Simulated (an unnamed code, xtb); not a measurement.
# C5H7NO2Si: which of the isomers drawn lies lowest?

Which of a sample of isomers of C5H7NO2Si is the most stable in the gas at 298.15 K, and what are its properties? The sample is small against all isomers, and the most stable one of this formula need not be in it.

Plan: many cheap relaxations first (GFN2-xTB), then density-functional screening, relaxation at B3LYP/def2-SVP, vibrations (at GFN2-xTB) and a final energy. The numbers are computed, not measured.

## Step 1: Candidates

Isomers were taken from a list of plausible structures; this is a sample, not all of them. That gives 14 candidates.

```tsv
label	SMILES	spin
c142	C/C=C(/C#N)O[SiH2]C=O	singlet
c240	C=NC1=C(OC=O)C[SiH2]1	singlet
c272	C=CC(=O)OC[SiH2]C#N	singlet
c313	C=N[C@@H]([SiH3])C(=C=O)C=O	singlet
c370	CC(=O)c1cc([SiH3])no1	singlet
c507	C=C[C@@H]1O[SiH2]O[C@@H]1C#N	singlet
c640	C=C[C@H](C=O)O[SiH2]C#N	singlet
c707	C=CC(=O)[C@H](C#N)O[SiH3]	singlet
c744	O=CNC1=C[Si@H](O)C=C1	singlet
c821	N#C[C@@H]1C[C@H](C=O)[SiH2]O1	singlet
c844	O=C(O[SiH3])c1cc[nH]c1	singlet
c869	C=C(O[SiH3])c1cnco1	singlet
c892	O[SiH2]Oc1ccccn1	singlet
c928	C[Si@@H]1OCC=C(C#N)O1	singlet
```

Candidates are built by distance geometry, with a force field where one applies, in up to four conformers (letters a to d).

## Step 2: Search with GFN2-xTB

All 39 starts are relaxed the same way. One of them, c869a (taken from a list of plausible isomers, embedded by distance geometry and MMFF94), in full:

The input, start.xyz:

```xyz
16
c869a
C     -1.278858     0.133506     0.266679
C     -0.634898    -0.372130    -0.887379
C     -1.082412    -1.588471    -1.429091
C     -0.743750    -2.240990    -2.624238
C     -2.065702    -3.529086    -1.695873
N     -1.360539    -3.433226    -2.786226
O      0.283720     0.350732    -1.595549
O     -1.965332    -2.499008    -0.813539
Si     1.821634     0.522876    -0.956238
H     -0.967321     1.077082     0.660488
H     -2.051638    -0.409299     0.769628
H      2.398902    -0.790362    -0.642095
H      2.662252     1.246702    -1.935519
H      1.700136     1.315688     0.334840
H     -0.059692    -1.838974    -3.384859
H     -2.740490    -4.315772    -1.419701
```

Launch:

```sh
$ xtb start.xyz --gfn 2 --opt
```

Standard output (excerpt; [...] marks lines left out):

```text
* xtb version 6.7.1
[...]
          :  # basis functions                  49          :
[...]
          :  # electrons                        48          :
[...]
          :  Hamiltonian                  GFN2-xTB          :
[...]
          :  net charge                          0          :
          :  unpaired electrons                  0          :
[...]
   *** convergence criteria satisfied after 14 iterations ***
[...]
   *** GEOMETRY OPTIMIZATION CONVERGED AFTER 49 ITERATIONS ***
[...]
   *** convergence criteria satisfied after 3 iterations ***
[...]
         ::                     SUMMARY                     ::
         :::::::::::::::::::::::::::::::::::::::::::::::::::::
         :: total energy             -27.094068781734 Eh    ::
         :: gradient norm              0.000659142054 Eh/a0 ::
         :: HOMO-LUMO gap              3.490333942668 eV    ::
         ::.................................................::
         :: SCC energy               -27.415898364044 Eh    ::
         :: -> isotropic ES            0.046409014174 Eh    ::
         :: -> anisotropic ES          0.004893746837 Eh    ::
         :: -> anisotropic XC          0.009122999150 Eh    ::
         :: -> dispersion             -0.012741332576 Eh    ::
         :: repulsion energy           0.321829582310 Eh    ::
         :: add. restraining           0.000000000000 Eh    ::
         :: total charge               0.000000000000 e     ::
         :::::::::::::::::::::::::::::::::::::::::::::::::::::
[...]
        24        2.0000           -0.3912333             -10.6460 (HOMO)
        25                         -0.2629659              -7.1557 (LUMO)
[...]
          | TOTAL ENERGY              -27.094068781734 Eh   |
          | GRADIENT NORM               0.000659142054 Eh/α |
          | HOMO-LUMO GAP               3.490333942668 eV   |
           -------------------------------------------------
[...]
```

## Step 3: What the search left

39 of the 39 relaxations converged; 3 ended on a minimum already found. 36 distinct structures remain, the lowest 22 here:

```tsv
label	start	SMILES after	spin	energy (kcal/mol)
c892b	drawn	O[SiH2]Oc1ccccn1	singlet	0.0
c892a	drawn	O[SiH2]Oc1ccccn1	singlet	0.2
c892c	drawn	O[SiH2]Oc1ccccn1	singlet	2.2
c892d	drawn	O[SiH2]Oc1ccccn1	singlet	4.1
c844a	drawn	O=C(O[SiH3])c1cc[nH]c1	singlet	24.5
c844b	drawn	O=C(O[SiH3])c1cc[nH]c1	singlet	24.7
c869a	drawn	C=C(O[SiH3])c1cnco1	singlet	44.6
c928b	drawn	C[Si@@H]1OCC=C(C#N)O1	singlet	45.0
c869b	drawn	C=C(O[SiH3])c1cnco1	singlet	46.6
c507c	drawn	C=C[C@@H]1O[SiH2]O[C@@H]1C#N	singlet	50.0
c507b	drawn	C=C[C@@H]1O[SiH2]O[C@@H]1C#N	singlet	50.2
c507a	drawn	C=C[C@@H]1O[SiH2]O[C@@H]1C#N	singlet	50.2
c744b	drawn	O=CNC1=C[Si@H](O)C=C1	singlet	73.2
c744a	drawn	O=CNC1=C[Si@H](O)C=C1	singlet	73.2
c821a	drawn	N#C[C@@H]1C[C@H](C=O)[SiH2]O1	singlet	74.4
c821b	drawn	N#C[C@@H]1C[C@H](C=O)[SiH2]O1	singlet	74.5
c707b	drawn	C=CC(=O)[C@H](C#N)O[SiH3]	singlet	89.3
c707c	drawn	C=CC(=O)[C@H](C#N)O[SiH3]	singlet	90.0
c707a	drawn	C=CC(=O)[C@H](C#N)O[SiH3]	singlet	92.4
c707d	drawn	C=CC(=O)[C@H](C#N)O[SiH3]	singlet	93.0
c142b	drawn	C/C=C(/C#N)O[SiH2]C=O	singlet	100.5
c142a	drawn	C/C=C(/C#N)O[SiH2]C=O	singlet	101.2
```

## Step 4: Single points on the low minima

A choice of the minima (the low ones first, two conformers of a pattern at most, up to a cap) and the lowest that fell apart get a single point at r2SCAN-D4/def2-SVP on the tight-binding geometry, and one at HF/STO-3G for comparison. The lowest singlets are also tried as triplets at the same geometry (label ending in t). Within 30 kcal/mol but not screened: c892c, c892d. The first, c892b:

The input, input.yaml:

```yaml
crystal:
  periodic: [false, false, false]
  atoms:
    - symbol: C
      position_ang: [0.006966, 0.924745, 1.465937]
    - symbol: C
      position_ang: [1.182311, 0.183275, 1.618280]
    - symbol: C
      position_ang: [2.387157, 0.823571, 1.414492]
    - symbol: C
      position_ang: [2.389096, 2.169128, 1.067133]
    - symbol: C
      position_ang: [1.169678, 2.808211, 0.941976]
    - symbol: "N"
      position_ang: [0.007040, 2.206323, 1.135613]
    - symbol: O
      position_ang: [-3.694727, -0.028074, 1.933924]
    - symbol: O
      position_ang: [-1.167628, 0.336279, 1.656544]
    - symbol: Si
      position_ang: [-2.623744, 1.108811, 1.507389]
    - symbol: H
      position_ang: [-3.537799, -0.950234, 1.742824]
    - symbol: H
      position_ang: [-2.776537, 2.158294, 2.496938]
    - symbol: H
      position_ang: [-2.790258, 1.517196, 0.117607]
    - symbol: H
      position_ang: [1.123967, -0.858471, 1.889902]
    - symbol: H
      position_ang: [3.316314, 0.283052, 1.524449]
    - symbol: H
      position_ang: [3.311842, 2.701170, 0.900112]
    - symbol: H
      position_ang: [1.104601, 3.854651, 0.674284]
basis:
  gaussian:
    orbitals: def2-SVP
total_charge: 0
hamiltonian:
  xc: {name: r2SCAN}
  dispersion: d4
scf:
  lower_state_search: off
```

Launch:

```sh
$ dft run input.yaml --threads 4 --pin off --max-ram 7830MiB --events-out events.jsonl --progress --plain --runs-dir runs
```

Standard output (excerpt; [...] marks lines left out):

```text
Warning: RAYON_NUM_THREADS=4 ignored (pool sized by the plan → 4); use --threads N
Functional definition: r2SCAN
  name "r2SCAN"
[...]
1850 factors; their error is unknown
[...]
mean field -18745.51555953 eV, -688.8849906461 hartree, gradient 1.6e-6 eV, S^2 0.000000; 0 other end points of the search recorded, 0 dependent functions left out
reference -18745.51557208 eV, -688.8849911073 hartree; 37, 37 occupied and 128, 128 virtual orbitals, 1850 factors
Total energy: -18745.63660248 eV, -688.8894388924 hartree
Checks for a lower state left out: stability, starts, cluster_reference, orbital_swaps, neighbouring_geometries, increment
```

Run time: 2.7 s. Hardware: 4 threads of Arm Neoverse V1, shared host; peak memory 0.23 GiB.

Relative energies in kcal/mol, each column from its lowest structure that stays in one piece:

```tsv
label	SMILES	spin	GFN2-xTB	HF/STO-3G	r2SCAN-D4/def2-SVP
c892a	O[SiH2]Oc1ccccn1	singlet	0.2	0.7	0.0
c892b	O[SiH2]Oc1ccccn1	singlet	0.0	0.0	2.1
c844b	O=C(O[SiH3])c1cc[nH]c1	singlet	24.7	19.5	25.5
c844a	O=C(O[SiH3])c1cc[nH]c1	singlet	24.5	19.6	25.6
c892at	O[SiH2]Oc1ccccn1	triplet	–	–	90.8
c844bt	O=C(O[SiH3])c1cc[nH]c1	triplet	–	–	116.1
```

## Step 5: Refinement at B3LYP/def2-SVP

3 candidates are relaxed at B3LYP/def2-SVP (chosen among the lowest in one piece, one conformer a pattern, with other spins of them). The first, c892a:

The input, input.yaml:

```yaml
crystal:
  periodic: [false, false, false]
  atoms:
    - {symbol: C, position_ang: [0.426663, 0.617535, 1.941484]}
    - {symbol: C, position_ang: [0.597257, 2.007801, 1.895945]}
    - {symbol: C, position_ang: [0.744513, 2.615424, 0.668313]}
    - {symbol: C, position_ang: [0.719509, 1.834716, -0.482626]}
    - {symbol: C, position_ang: [0.544545, 0.473789, -0.334695]}
    - {symbol: N, position_ang: [0.401382, -0.124940, 0.839479]}
    - {symbol: O, position_ang: [-0.114505, -2.459962, 2.169277]}
    - {symbol: O, position_ang: [0.288335, 0.032717, 3.121443]}
    - {symbol: Si, position_ang: [0.018329, -1.561938, 3.503593]}
    - {symbol: H, position_ang: [0.032318, -1.973284, 1.343407]}
    - {symbol: H, position_ang: [1.192416, -1.938471, 4.279096]}
    - {symbol: H, position_ang: [-1.242838, -1.533199, 4.229382]}
    - {symbol: H, position_ang: [0.608408, 2.564037, 2.819138]}
    - {symbol: H, position_ang: [0.877038, 3.685568, 0.602359]}
    - {symbol: H, position_ang: [0.832420, 2.274471, -1.460208]}
    - {symbol: H, position_ang: [0.515808, -0.188849, -1.190120]}
basis:
  gaussian:
    orbitals: def2-SVP
scf:
  lower_state_search: off
relax:
  f_tol: 0.006
hamiltonian:
  xc: {name: B3LYP}
```

Launch:

```sh
$ dft run input.yaml --threads 4 --pin off --max-ram 7830MiB --events-out events.jsonl --progress --plain --runs-dir runs
```

Standard output:

```text
Warning: RAYON_NUM_THREADS=4 ignored (pool sized by the plan → 4); use --threads N
The last accepted step is kept in runs//last_step.txt (removed where the run ends without a failure and the disk answers)
Functional definition: B3LYP
  name "B3LYP"
  parameter a0 = 0.2
  parameter ax = 0.72
  parameter ac = 0.81
  exchange = (1 - a0 - ax)*slater_x + ax*b88_x + a0*exact_x
  correlation = (1 - ac)*vwn_rpa_c + ac*lyp_c
these checks for a lower state are left out or cut short: stability, starts, cluster_reference, orbital_swaps, neighbouring_geometries, increment
1833 factors; integrals over basis functions are off by at most 4.5e-4 eV
mean field evaluation 1: about -18741.2070 eV, gradient 7.5e1 eV
mean field evaluation 2: about -18732.5649 eV, gradient 1.0e2 eV
mean field evaluation 4: about -18752.6709 eV, gradient 4.9e0 eV
mean field evaluation 8: about -18752.7669 eV, gradient 6.6e-1 eV
mean field evaluation 16: about -18752.7680 eV, gradient 1.3e-4 eV
mean field -18752.76800751 eV, -689.1515131934 hartree, gradient 3.5e-6 eV, S^2 0.000000; 0 other end points of the search recorded, 0 dependent functions left out
the calculation of the forces begins
reference -18752.76831068 eV, -689.1515243344 hartree; 37, 37 occupied and 128, 128 virtual orbitals, 1833 factors
relax step   1: F+E_penalty+E_count = -18752.76800751 eV  Δ(F+E_penalty+E_count) = +0.000e0 eV  max|allowed force component| = 1.110e0 eV/Å  Δτ_max = 0.0000 Å  (18 SCF iters, accepted)
these checks for a lower state are left out or cut short: stability, starts, cluster_reference, orbital_swaps, neighbouring_geometries, increment
1833 factors; integrals over basis functions are off by at most 4.6e-4 eV
mean field -18752.89353844 eV, -689.1561263697 hartree, gradient 2.6e-6 eV, S^2 0.000000; 0 other end points of the search recorded, 0 dependent functions left out
the calculation of the forces begins
reference -18752.89384593 eV, -689.1561376699 hartree; 37, 37 occupied and 128, 128 virtual orbitals, 1833 factors
relax step   2: F+E_penalty+E_count = -18752.89353844 eV  Δ(F+E_penalty+E_count) = -1.255e-1 eV  max|allowed force component| = 5.299e-1 eV/Å  Δτ_max = 0.1067 Å  (21 SCF iters, accepted)
these checks for a lower state are left out or cut short: stability, starts, cluster_reference, orbital_swaps, neighbouring_geometries, increment
1833 factors; integrals over basis functions are off by at most 4.7e-4 eV
mean field evaluation 32: about -18752.9134 eV, gradient 8.2e-5 eV
mean field -18752.91342568 eV, -689.1568572125 hartree, gradient 2.6e-6 eV, S^2 0.000000; 0 other end points of the search recorded, 0 dependent functions left out
the calculation of the forces begins
reference -18752.91373403 eV, -689.1568685443 hartree; 37, 37 occupied and 128, 128 virtual orbitals, 1833 factors
relax step   3: F+E_penalty+E_count = -18752.91342568 eV  Δ(F+E_penalty+E_count) = -1.989e-2 eV  max|allowed force component| = 2.148e-1 eV/Å  Δτ_max = 0.0265 Å  (22 SCF iters, accepted)
[... from here on, the SCF cycles and remarks between the steps are left out ...]
relax step   4: F+E_penalty+E_count = -18752.91689797 eV  Δ(F+E_penalty+E_count) = -3.472e-3 eV  max|allowed force component| = 1.671e-1 eV/Å  Δτ_max = 0.0228 Å  (22 SCF iters, accepted)
relax step   5: F+E_penalty+E_count = -18752.91976913 eV  Δ(F+E_penalty+E_count) = -2.871e-3 eV  max|allowed force component| = 9.132e-2 eV/Å  Δτ_max = 0.0552 Å  (21 SCF iters, accepted)
relax step   6: F+E_penalty+E_count = -18752.92046992 eV  Δ(F+E_penalty+E_count) = -7.008e-4 eV  max|allowed force component| = 5.556e-2 eV/Å  Δτ_max = 0.0439 Å  (20 SCF iters, accepted)
relax step   7: F+E_penalty+E_count = -18752.91837218 eV  Δ(F+E_penalty+E_count) = +2.098e-3 eV  max|allowed force component| = 2.079e-1 eV/Å  Δτ_max = 0.1957 Å  (19 SCF iters, rejected (line search))
relax step   8: F+E_penalty+E_count = -18752.91136157 eV  Δ(F+E_penalty+E_count) = +9.108e-3 eV  max|allowed force component| = 4.231e-1 eV/Å  Δτ_max = 0.0978 Å  (20 SCF iters, rejected (line search))
relax step   9: F+E_penalty+E_count = -18752.92162979 eV  Δ(F+E_penalty+E_count) = -1.160e-3 eV  max|allowed force component| = 3.636e-2 eV/Å  Δτ_max = 0.0477 Å  (20 SCF iters, accepted)
relax step  10: F+E_penalty+E_count = -18752.92381824 eV  Δ(F+E_penalty+E_count) = -2.188e-3 eV  max|allowed force component| = 6.521e-2 eV/Å  Δτ_max = 0.0955 Å  (20 SCF iters, accepted)
relax step  11: F+E_penalty+E_count = -18752.92147499 eV  Δ(F+E_penalty+E_count) = +2.343e-3 eV  max|allowed force component| = 2.534e-1 eV/Å  Δτ_max = 0.1464 Å  (19 SCF iters, rejected (line search))
relax step  12: F+E_penalty+E_count = -18752.92639360 eV  Δ(F+E_penalty+E_count) = -2.575e-3 eV  max|allowed force component| = 1.151e-1 eV/Å  Δτ_max = 0.0732 Å  (20 SCF iters, accepted)
relax step  13: F+E_penalty+E_count = -18752.92967514 eV  Δ(F+E_penalty+E_count) = -3.282e-3 eV  max|allowed force component| = 1.199e-1 eV/Å  Δτ_max = 0.0722 Å  (20 SCF iters, accepted)
relax step  14: F+E_penalty+E_count = -18752.93351568 eV  Δ(F+E_penalty+E_count) = -3.841e-3 eV  max|allowed force component| = 1.706e-1 eV/Å  Δτ_max = 0.1077 Å  (20 SCF iters, accepted)
relax step  15: F+E_penalty+E_count = -18752.93513886 eV  Δ(F+E_penalty+E_count) = -1.623e-3 eV  max|allowed force component| = 2.263e-1 eV/Å  Δτ_max = 0.0804 Å  (20 SCF iters, accepted)
relax step  16: F+E_penalty+E_count = -18752.93821201 eV  Δ(F+E_penalty+E_count) = -3.073e-3 eV  max|allowed force component| = 2.081e-1 eV/Å  Δτ_max = 0.0362 Å  (21 SCF iters, accepted)
relax step  17: F+E_penalty+E_count = -18752.94327877 eV  Δ(F+E_penalty+E_count) = -5.067e-3 eV  max|allowed force component| = 1.137e-1 eV/Å  Δτ_max = 0.0648 Å  (21 SCF iters, accepted)
relax step  18: F+E_penalty+E_count = -18752.94661184 eV  Δ(F+E_penalty+E_count) = -3.333e-3 eV  max|allowed force component| = 1.406e-1 eV/Å  Δτ_max = 0.0804 Å  (20 SCF iters, accepted)
relax step  19: F+E_penalty+E_count = -18752.95162186 eV  Δ(F+E_penalty+E_count) = -5.010e-3 eV  max|allowed force component| = 2.296e-1 eV/Å  Δτ_max = 0.1929 Å  (19 SCF iters, accepted)
relax step  20: F+E_penalty+E_count = -18752.94776146 eV  Δ(F+E_penalty+E_count) = +3.860e-3 eV  max|allowed force component| = 7.735e-1 eV/Å  Δτ_max = 0.0520 Å  (21 SCF iters, rejected (line search))
relax step  21: F+E_penalty+E_count = -18752.95437539 eV  Δ(F+E_penalty+E_count) = -2.754e-3 eV  max|allowed force component| = 8.356e-2 eV/Å  Δτ_max = 0.0260 Å  (22 SCF iters, accepted)
relax step  22: F+E_penalty+E_count = -18752.95492698 eV  Δ(F+E_penalty+E_count) = -5.516e-4 eV  max|allowed force component| = 6.634e-2 eV/Å  Δτ_max = 0.0483 Å  (21 SCF iters, accepted)
relax step  23: F+E_penalty+E_count = -18752.95576135 eV  Δ(F+E_penalty+E_count) = -8.344e-4 eV  max|allowed force component| = 4.917e-2 eV/Å  Δτ_max = 0.0630 Å  (20 SCF iters, accepted)
relax step  24: F+E_penalty+E_count = -18752.95595321 eV  Δ(F+E_penalty+E_count) = -1.919e-4 eV  max|allowed force component| = 2.473e-2 eV/Å  Δτ_max = 0.0109 Å  (14 SCF iters, accepted)
relax step  25: F+E_penalty+E_count = -18752.95606247 eV  Δ(F+E_penalty+E_count) = -1.093e-4 eV  max|allowed force component| = 2.219e-2 eV/Å  Δτ_max = 0.0224 Å  (22 SCF iters, accepted)
relax step  26: F+E_penalty+E_count = -18752.95610669 eV  Δ(F+E_penalty+E_count) = -4.422e-5 eV  max|allowed force component| = 7.907e-3 eV/Å  Δτ_max = 0.0043 Å  (14 SCF iters, accepted)
these checks for a lower state are left out or cut short: stability, starts, cluster_reference, orbital_swaps, neighbouring_geometries, increment
1833 factors; integrals over basis functions are off by at most 6.4e-4 eV
mean field -18752.95611158 eV, -689.1584258902 hartree, gradient 1.1e-6 eV, S^2 0.000000; 0 other end points of the search recorded, 0 dependent functions left out
the calculation of the forces begins
reference -18752.95641067 eV, -689.1584368818 hartree; 37, 37 occupied and 128, 128 virtual orbitals, 1833 factors
relax step  27: F+E_penalty+E_count = -18752.95611158 eV  Δ(F+E_penalty+E_count) = -4.882e-6 eV  max|allowed force component| = 4.413e-3 eV/Å  Δτ_max = 0.0045 Å  (14 SCF iters, accepted)
Total energy: -18752.95641067 eV, -689.1584368818 hartree
Atom 0 at     0.297965     0.690832     1.973617 Å, force    -0.000788     0.001568    -0.002704 eV/Å
Atom 1 at     0.393220     2.093071     1.883562 Å, force     0.000206    -0.000734     0.000466 eV/Å
Atom 2 at     0.714795     2.647228     0.650880 Å, force     0.001482    -0.000245    -0.000598 eV/Å
Atom 3 at     0.933205     1.805356    -0.449834 Å, force    -0.000872     0.000777     0.000320 eV/Å
Atom 4 at     0.811775     0.432474    -0.254018 Å, force     0.001419    -0.000205     0.000728 eV/Å
Atom 5 at     0.497747    -0.115425     0.928314 Å, force    -0.000049     0.000656    -0.001183 eV/Å
Atom 6 at    -0.823034    -2.384393     2.291317 Å, force     0.000920     0.000934     0.002098 eV/Å
Atom 7 at    -0.009462     0.130088     3.152813 Å, force    -0.000957     0.000020     0.004413 eV/Å
Atom 8 at     0.065700    -1.558102     3.413628 Å, force     0.000657    -0.000861    -0.001246 eV/Å
Atom 9 at    -0.564796    -2.103654     1.397812 Å, force    -0.000114    -0.000206    -0.000192 eV/Å
Atom 10 at     1.506179    -1.928350     3.416783 Å, force    -0.000582    -0.000580     0.000225 eV/Å
Atom 11 at    -0.557120    -1.755574     4.739597 Å, force    -0.000289    -0.000081    -0.001191 eV/Å
Atom 12 at     0.217373     2.699792     2.772772 Å, force    -0.000069    -0.000670    -0.000311 eV/Å
Atom 13 at     0.798444     3.731990     0.544124 Å, force    -0.000531     0.000050    -0.000101 eV/Å
Atom 14 at     1.188961     2.205427    -1.432519 Å, force    -0.000229    -0.000323     0.000046 eV/Å
Atom 15 at     0.970647    -0.265347    -1.083581 Å, force    -0.000205    -0.000101    -0.000771 eV/Å
Dipole moment:     0.238783     0.461934    -0.345836 e Å
Checks for a lower state left out: stability, starts, cluster_reference, orbital_swaps, neighbouring_geometries, increment
```

It took 89 s on 4 threads of Arm Neoverse V1, shared host; peak memory 0.48 GiB.

Energy change by step (eV): 0.0000, -0.1255, -0.1454, -0.1489, -0.1518, -0.1525, -0.1504, -0.1434, -0.1536, -0.1558, -0.1535, -0.1584, -0.1617, -0.1655, -0.1671, -0.1702, -0.1753, -0.1786, -0.1836, -0.1798, -0.1864, -0.1869, -0.1878, -0.1879, -0.1881, -0.1881, -0.1881.

After the run. Bond lengths: C1–C2 1.408 Å, C2–C3 1.389 Å, C3–C4 1.403 Å, C4–C5 1.392 Å, C1–N6 1.335 Å, C5–N6 1.340 Å, C1–O8 1.341 Å, O7–Si9 1.653 Å, O8–Si9 1.710 Å, O7–H10 0.972 Å, Si9–H11 1.487 Å, Si9–H12 1.478 Å, C2–H13 1.091 Å, C3–H14 1.093 Å, C4–H15 1.091 Å, C5–H16 1.096 Å. Some angles: C1–C2–C3 118.0°, C2–C1–N6 122.8°, C2–C1–O8 119.2°, N6–C1–O8 118.0°, C2–C3–C4 119.5°, C3–C4–C5 117.9°, C4–C5–N6 123.2°, C1–N6–C5 118.6°, C1–O8–Si9 122.5°, O7–Si9–O8 111.5°.

(Part 1 of 3 ends here.)
